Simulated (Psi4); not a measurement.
# GaH2O (SMILES [O][GaH2]): a chain of runs, part 2 of 2

Psi4 1.11. The steps go on from the part before.

## (3) The harmonic vibrations at USVWN-RPA/pcseg-1 (density fitting) (run 2)

The input, calc.py:

```python
import psi4

psi4.set_memory('1600 MB')
psi4.set_num_threads(1)
psi4.set_output_file('output.dat', False)

geom = psi4.geometry("""
0 2
O     -1.64511620    -0.91875650     2.45606193
Ga     0.14050870     0.03225385    -0.17825409
H     -1.17196090    -0.03631298    -2.81512501
H      2.92213831     0.88209959     0.29149781
units au
""")

psi4.set_options({
    'reference': 'uks',
    't': 298.15,
    'rotational_symmetry_number': 2,
})

e_tot = psi4.frequencies('svwn/pcseg-1', molecule=geom)
print('E =', round(e_tot, 9))
for k in ('ZPVE', 'ENTHALPY', 'GIBBS FREE ENERGY'):
    print(f'{k}: {psi4.variable(k):.8f} Eh')
```

On the command line:

```bash
$ python calc.py
```

output.dat:

```text
Psi4 1.11 release

gradient() will perform analytic gradient computation.

   => Loading Basis Set <=

    Name: PCSEG-1
    Role: ORBITAL
    Keyword: BASIS

         ---------------------------------------------------------
                                   SCF
                              UKS Reference
                        1 Threads,   1525 MiB Core
         ---------------------------------------------------------

  ==> Geometry <==

    Molecular point group: c1
    Full point group: C1

    Geometry (in Bohr), charge = 0, multiplicity = 2:

       Center              X                  Y                   Z               Mass
    ------------   -----------------  -----------------  -----------------  -----------------
         O           -1.474128873729    -0.785096183472     2.174765091477    15.994914619570
         GA           0.311496026271     0.165914166528    -0.459550928523    68.925573500000
         H           -1.000973573729     0.097347336528    -3.096421848523     1.007825032230
         H            3.093125636271     1.015759906528     0.010200971477     1.007825032230

  Running in c1 symmetry.

  Rotational constants: A =      4.38302  B =      0.39857  C =      0.36535 [cm^-1]
  Rotational constants: A = 131399.55698  B =  11948.97140  C =  10952.95205 [MHz]
  Nuclear repulsion =   98.881911135502008

  Charge       = 0
  Multiplicity = 2
  Electrons    = 41
  Nalpha       = 21
  Nbeta        = 20

  ==> Algorithm <==

  SCF Algorithm Type is DF.
  DIIS enabled.
  MOM disabled.
  Fractional occupation disabled.
  Guess Type is SAD.
  Energy threshold   = 1.00e-08
  Density threshold  = 1.00e-08
  Integral threshold = 1.00e-12

  ==> Primary Basis <==

  Basis Set: PCSEG-1
    Blend: PCSEG-1
    Number of shells: 23
    Number of basis functions: 51
    Number of Cartesian functions: 54
    Spherical Harmonics?: true
    Max angular momentum: 2

  ==> DFT Potential <==

   => LibXC <=

    Version 7.1.2

   => Composite Functional: SVWN <=

    Slater exchange
    Vosko, Wilk & Nusair (VWN5_RPA)

    Deriv               =              1
    GGA                 =          FALSE
    Meta                =          FALSE

    Exchange Hybrid     =          FALSE
    MP2 Hybrid          =          FALSE

   => Exchange Functionals <=

    1.0000         XC_LDA_X

   => Correlation Functionals <=

    1.0000   XC_LDA_C_VWN_RPA

   => LibXC Density Thresholds  <==

    XC_LDA_C_VWN_RPA:  1.00E-15
    XC_LDA_X:  1.00E-15

   => Molecular Quadrature <=

    Radial Scheme          =       TREUTLER
    Pruning Scheme         =           NONE
    Nuclear Scheme         =       TREUTLER

    Blocking Scheme        =         OCTREE
    BS radius alpha        =              1
    Pruning alpha          =              1
    Radial Points          =             75
    Spherical Points       =            302
    Total Points           =          87407
    Total Blocks           =            704
    Max Points             =            256
    Max Functions          =             51
    Weights Tolerance      =       1.00E-15

   => Loading Basis Set <=

    Name: (PCSEG-1 AUX)
    Role: JKFIT
    Keyword: DF_BASIS_SCF

  ==> Integral Setup <==

  DFHelper Memory: AOs need 0.009 GiB; user supplied 1.090 GiB.
  SCF_SUBTYPE=INCORE selected. In-core MEM_DF algorithm will be used.
  Using in-core AOs.

  ==> MemDFJK: Density-Fitted J/K Matrices <==

    J tasked:                   Yes
    K tasked:                    No
    wK tasked:                   No
    Memory [MiB]:              1116
    Algorithm:                 Core
    Schwarz Cutoff:           1E-12
    Mask sparsity (%):       0.3076
    Fitting Condition:        1E-10

   => Auxiliary Basis Set <=

  Basis Set: (PCSEG-1 AUX)
    Blend: DEF2-UNIVERSAL-JKFIT
    Number of shells: 97
    Number of basis functions: 379
    Number of Cartesian functions: 504
    Spherical Harmonics?: true
    Max angular momentum: 5

  Cached 100.0% of DFT collocation blocks in 0.027 [GiB].

  Minimum eigenvalue in the overlap matrix is 2.3687438951E-02.
  Reciprocal condition number of the overlap matrix is 6.6352556530E-03.
    Using symmetric orthogonalization.

  ==> Pre-Iterations <==

  SCF Guess: Superposition of Atomic Densities via on-the-fly atomic UHF (no occupation information).

   -------------------------
    Irrep   Nso     Nmo
   -------------------------
     A         51      51
   -------------------------
    Total      51      51
   -------------------------

  ==> Iterations <==

                           Total Energy        Delta E     RMS |[F,P]|

[... 1 line left out ...]
   @DF-UKS iter   1: -1997.56575831418741   -2.94395e+00   2.00627e-02 ADIIS/DIIS
[... 1 line left out ...]
   @DF-UKS iter   3: -1998.16856485561470   -3.05947e+00   7.64814e-03 ADIIS/DIIS
[... 1 line left out ...]
   @DF-UKS iter   5: -1998.25405072748754   -4.68454e-01   1.39553e-03 ADIIS/DIIS
[... 1 line left out ...]
   @DF-UKS iter   7: -1998.25712164801735   -2.77219e-04   2.11935e-04 ADIIS/DIIS
[... 1 line left out ...]
   @DF-UKS iter   9: -1998.25721903259864   -4.83193e-06   3.42917e-06 DIIS
[... 1 line left out ...]
   @DF-UKS iter  11: -1998.25721905640967   -2.98996e-10   7.37718e-08 DIIS
[... 1 line left out ...]
   @DF-UKS iter  13: -1998.25721905642149    9.09495e-13   9.66084e-10 DIIS
[... 9 lines left out ...]
   @Spin Contamination Metric:   5.033808218E-03
[... 1 line left out ...]
   @S^2 Observed:                7.550338082E-01
[... 1 line left out ...]
   @S   Observed:                5.000000000E-01
[... 48 lines left out ...]
  @DF-UKS Final Energy: -1998.25721905642149
[... 4 lines left out ...]
    One-Electron Energy =               -2984.9318538161569450
[... 1 line left out ...]
    DFT Exchange-Correlation Energy =     -81.5176742623725943
[... 1 line left out ...]
    VV10 Nonlocal Energy =                  0.0000000000000000
[... 24 lines left out ...]
 Dipole X            :          0.5638786           -0.0445021            0.5193765
[... 1 line left out ...]
 Dipole Z            :         -0.8320957            0.0658211           -0.7662746
[... 223 lines left out ...]
    Weights Tolerance      =       1.00E-15
[... 56 lines left out ...]
   @DF-UKS iter SAD: -1994.62180929911301   -1.99462e+03   0.00000e+00
[... 1 line left out ...]
   @DF-UKS iter   2: -1995.10909841059674    2.45666e+00   6.11428e-02 ADIIS/DIIS
[... 1 line left out ...]
   @DF-UKS iter   4: -1997.78559651814226    3.82968e-01   1.78359e-02 ADIIS/DIIS
[... 1 line left out ...]
   @DF-UKS iter   6: -1998.25684442897091   -2.79370e-03   4.07234e-04 ADIIS/DIIS
[... 1 line left out ...]
   @DF-UKS iter   8: -1998.25721420041327   -9.25527e-05   5.32692e-05 DIIS
[... 1 line left out ...]
   @DF-UKS iter  10: -1998.25721905585078   -2.35118e-08   3.47890e-07 DIIS
[... 1 line left out ...]
   @DF-UKS iter  12: -1998.25721905616183   -1.20508e-11   1.13057e-08 DIIS
[... 1 line left out ...]
  Energy and wave function converged.
[... 1 line left out ...]
  ==> Post-Iterations <==

   Electrons on quadrature grid:
      Nalpha   =   21.0000043488 ; deviation = 4.349e-06
      Nbeta    =   20.0000024033 ; deviation = 2.403e-06
      Ntotal   =   41.0000067521 ; deviation = 6.752e-06

   @Spin Contamination Metric:   5.033808218E-03
   @S^2 Expected:                7.500000000E-01
   @S^2 Observed:                7.550338082E-01
   @S   Expected:                5.000000000E-01
   @S   Observed:                5.000000000E-01

    Orbital Energies [Eh]
    ---------------------

    Alpha Occupied:

       1A   -370.137000     2A    -45.224667     3A    -40.147931
       4A    -40.144844     5A    -40.144451     6A    -18.652311
       7A     -5.273625     8A     -3.640828     9A     -3.632995
      10A     -3.632715    11A     -0.893373    12A     -0.793914
      13A     -0.790793    14A     -0.790614    15A     -0.789789
      16A     -0.768119    17A     -0.449124    18A     -0.361242
      19A     -0.328270    20A     -0.303757    21A     -0.302046

    Alpha Virtual:

      22A     -0.106812    23A     -0.042730    24A     -0.005201
      25A      0.073156    26A      0.098570    27A      0.167852
      28A      0.171125    29A      0.213958    30A      0.222162
[... 6 lines of this table left out ...]
      49A      2.157283    50A      2.198473    51A      2.334035

    Beta Occupied:

       1A   -370.137098     2A    -45.224235     3A    -40.147868
       4A    -40.144420     5A    -40.144060     6A    -18.630605
       7A     -5.273052     8A     -3.640738     9A     -3.632285
      10A     -3.631904    11A     -0.861409    12A     -0.793448
      13A     -0.790685    14A     -0.789573    15A     -0.789099
      16A     -0.757110    17A     -0.440632    18A     -0.331172
      19A     -0.307650    20A     -0.280660

    Beta Virtual:

      21A     -0.249731    22A     -0.104268    23A     -0.034672
      24A     -0.001599    25A      0.082579    26A      0.099788
      27A      0.171165    28A      0.172258    29A      0.212857
[... 6 lines of this table left out ...]
      48A      2.171719    49A      2.177472    50A      2.241195
      51A      2.362619

    Final Occupation by Irrep:
              A
    DOCC [    20 ]
    SOCC [     1 ]
    NA   [    21 ]
    NB   [    20 ]

  @DF-UKS Final Energy: -1998.25721905616251

   => Energetics <=

    Nuclear Repulsion Energy =             98.8819111355020084
    One-Electron Energy =               -2984.9318538158213414
    Two-Electron Energy =                 969.3103978865167392
    DFT Exchange-Correlation Energy =     -81.5176742623598329
    Empirical Dispersion Energy =           0.0000000000000000
    VV10 Nonlocal Energy =                  0.0000000000000000
    Total Energy =                      -1998.2572190561625121

  UHF NO Occupations:
  HONO-2 :   19  A 1.9995443
  HONO-1 :   20  A 1.9985770
  HONO-0 :   21  A 1.0000000
  LUNO+0 :   22  A 0.0014230
  LUNO+1 :   23  A 0.0004557
  LUNO+2 :   24  A 0.0004026
  LUNO+3 :   25  A 0.0001442

Computation Completed

Properties will be evaluated at   0.000000,   0.000000,   0.000000 [a0]

Properties computed using the SCF density matrix

 Multipole Moments:

 ------------------------------------------------------------------------------------
     Multipole            Electronic (a.u.)      Nuclear  (a.u.)        Total (a.u.)
 ------------------------------------------------------------------------------------

 L = 1.  Multiply by 2.5417464519 to convert [e a0] to [Debye]
 Dipole X            :          0.5638786           -0.0445021            0.5193765
 Dipole Y            :          0.3011044           -0.0243231            0.2767814
 Dipole Z            :         -0.8320957            0.0658211           -0.7662746
 Magnitude           :                                                    0.9661970

 ------------------------------------------------------------------------------------

	total time  =          2 seconds =       0.03 minutes

         ------------------------------------------------------------
                                   SCF HESS
         ------------------------------------------------------------

  ==> Geometry <==

    Molecular point group: c1
    Full point group: C1

    Geometry (in Bohr), charge = 0, multiplicity = 2:

       Center              X                  Y                   Z               Mass
    ------------   -----------------  -----------------  -----------------  -----------------
         O           -1.474128873729    -0.785096183472     2.174765091477    15.994914619570
         GA           0.311496026271     0.165914166528    -0.459550928523    68.925573500000
         H           -1.000973573729     0.097347336528    -3.096421848523     1.007825032230
         H            3.093125636271     1.015759906528     0.010200971477     1.007825032230

  Nuclear repulsion =   98.881911135502008

  ==> Basis Set <==

  Basis Set: PCSEG-1
    Blend: PCSEG-1
    Number of shells: 23
    Number of basis functions: 51
    Number of Cartesian functions: 54
    Spherical Harmonics?: true
    Max angular momentum: 2

  ==> DFT Potential <==

   => LibXC <=

    Version 7.1.2

   => Composite Functional: SVWN <=

    Slater exchange
    Vosko, Wilk & Nusair (VWN5_RPA)

    Deriv               =              1
    GGA                 =          FALSE
    Meta                =          FALSE

    Exchange Hybrid     =          FALSE
    MP2 Hybrid          =          FALSE

   => Exchange Functionals <=

    1.0000         XC_LDA_X

   => Correlation Functionals <=

    1.0000   XC_LDA_C_VWN_RPA

   => LibXC Density Thresholds  <==

    XC_LDA_C_VWN_RPA:  1.00E-15
    XC_LDA_X:  1.00E-15

   => Molecular Quadrature <=

    Radial Scheme          =       TREUTLER
    Pruning Scheme         =           NONE
    Nuclear Scheme         =       TREUTLER

    Blocking Scheme        =         OCTREE
    BS radius alpha        =              1
    Pruning alpha          =              1
    Radial Points          =             75
    Spherical Points       =            302
    Total Points           =          87407
    Total Blocks           =            704
    Max Points             =            256
    Max Functions          =             51
    Weights Tolerance      =       1.00E-15

  ==> DFJKGrad: Density-Fitted SCF Gradients <==

    Gradient:                    2
    J tasked:                  Yes
    K tasked:                   No
    wK tasked:                  No
    Integrals threads:           1
    Memory [MiB]:             1144
    Schwarz Cutoff:          1E-12
    Fitting Condition:       1E-10

   => Auxiliary Basis Set <=

  Basis Set: (PCSEG-1 AUX)
    Blend: DEF2-UNIVERSAL-JKFIT
    Number of shells: 97
    Number of basis functions: 379
    Number of Cartesian functions: 504
    Spherical Harmonics?: true
    Max angular momentum: 5
```

The script printed:

```text
Traceback (most recent call last):
  File "calc.py", line 22, in <module>
    e_tot = psi4.frequencies('svwn/pcseg-1', molecule=geom)
RuntimeError: Engine::lmax_exceeded -- angular momentum limit exceeded
```

Run time: 7.5 s. Hardware: 1 thread of Intel Xeon Platinum 8375C at 2.90GHz (Ice Lake), shared host; peak memory 0.29 GiB.

The job broke off with an error.

## (4) A single-point energy at UCCSD(T)/cc-pVDZ (run 3)

The input, calc.py:

```python
import psi4

psi4.set_memory('1600 MB')
psi4.set_num_threads(1)
psi4.core.set_output_file('gah2o.out', False)

mol = psi4.geometry("""
0 2
O
Ga 1 1.757673
H 2 1.559086 1 117.62473
H 2 1.559086 3 124.74976 1 179.97457
symmetry c1
""")

psi4.set_options({
    'basis': 'cc-pVDZ',
    'reference': 'uhf',
    'scf_type': 'pk',
    'freeze_core': True,
})

E, wfn = psi4.energy("ccsd(t)", return_wfn=True)
print(f'total energy {E:.8f} hartree = {E * 27.211386:.5f} eV')
for k, v in sorted(psi4.core.scalar_variables().items()):
    print(f'{k:45s} {v:18.10f}')
```

On the command line:

```bash
$ python calc.py
```

gah2o.out, cut to the lines that bear on the results:

```text
[...]
  Running in c1 symmetry.
[...]
  Nuclear repulsion =   98.881912638333361
[...]
  Multiplicity = 2
[...]
  Nalpha       = 21
  Nbeta        = 20
[...]
    Number of basis functions: 51
[...]
   @UHF iter   1: -1998.58138671643906   -4.50091e+00   1.94026e-02 ADIIS/DIIS
[...]
   @UHF iter  15: -1999.20297225814011   -2.27374e-13   4.18262e-09 DIIS
[...]
   @S^2 Observed:                7.583300757E-01
[...]
    Orbital Energies [Eh]
    ---------------------
    Alpha Occupied:
       1A   -378.894795     2A    -48.241554     3A    -42.571816
       4A    -42.568988     5A    -42.568845     6A    -20.601821
       7A     -6.444396     8A     -4.539270     9A     -4.534758
      10A     -4.533218    11A     -1.348588    12A     -1.241282
      13A     -1.240561    14A     -1.237576    15A     -1.237154
      16A     -1.214031    17A     -0.626410    18A     -0.625637
      19A     -0.528253    20A     -0.510739    21A     -0.444208
    Alpha Virtual:
      22A      0.051458    23A      0.133029    24A      0.162147
      25A      0.192574    26A      0.288211    27A      0.370551
[...]
  @UHF Final Energy: -1999.20297225814011
   => Energetics <=
    Nuclear Repulsion Energy =             98.8819126383333611
    One-Electron Energy =               -2985.5992201396256860
    Two-Electron Energy =                 887.5143352431521180
    Total Energy =                      -1999.2029722581403348
  UHF NO Occupations:
  HONO-2 :   19  A 1.9984718
  HONO-1 :   20  A 1.9983612
[...]
 Multipole Moments:
 ------------------------------------------------------------------------------------
     Multipole            Electronic (a.u.)      Nuclear  (a.u.)        Total (a.u.)
 ------------------------------------------------------------------------------------
 L = 1.  Multiply by 2.5417464519 to convert [e a0] to [Debye]
 Dipole X            :          0.0008891           -0.0005638            0.0003253
 Dipole Y            :          0.0000184           -0.0000098            0.0000085
 Dipole Z            :          0.8102761           -0.0830917            0.7271843
 Magnitude           :                                                    0.7271844
[...]
      * MP2 total energy                      = -1999.431185448905126
[...]
      * CCSD total energy                     = -1999.460129169337733
[...]
      * CCSD(T) total energy                     = -1999.466259115167759
```

Wall time 19 s (1 thread of Intel Xeon Platinum 8375C at 2.90GHz (Ice Lake), shared host); peak memory 0.4 GiB.

## (5) Summary of results

The summary covers parts 1 to 2.

```
                                                                           quantity                value
                                  run 1, USVWN-RPA/pcseg-1: total energy at the end       -1998.25722 Eh
                                            run 1, USVWN-RPA/pcseg-1: dipole moment               2.46 D
                       run 1, USVWN-RPA/pcseg-1: HOMO energy (highest over α and β)             -7.64 eV
                        run 1, USVWN-RPA/pcseg-1: LUMO energy (lowest over α and β)             -6.80 eV
                                                     run 1, USVWN-RPA/pcseg-1: ⟨S²⟩                0.755
                                              run 3, UCCSD(T)/cc-pVDZ: total energy       -1999.46626 Eh
run 3, UCCSD(T)/cc-pVDZ: HOMO energy (Hartree–Fock orbitals) (highest over α and β)            -12.09 eV
 run 3, UCCSD(T)/cc-pVDZ: LUMO energy (Hartree–Fock orbitals) (lowest over α and β)              1.40 eV
              run 3, UCCSD(T)/cc-pVDZ: correlation energy (10 core orbitals frozen)           -263.3 mEh
                                            run 3, UCCSD(T)/cc-pVDZ: (T) correction            -6.13 mEh
                         run 3, UCCSD(T)/cc-pVDZ: ⟨S²⟩ of the reference determinant                0.758
                                             run 3, UCCSD(T)/cc-pVDZ: T1 diagnostic                0.026
                                                           run 2, USVWN-RPA/pcseg-1  no result (crashed)
```

In words: The optimisation (run 1, USVWN-RPA/pcseg-1) took 6 steps and changed the energy by -0.016 eV. The triples (run 3, UCCSD(T)/cc-pVDZ) make up 2.3 % of the correlation energy. 1 of the 3 runs did not end normally.
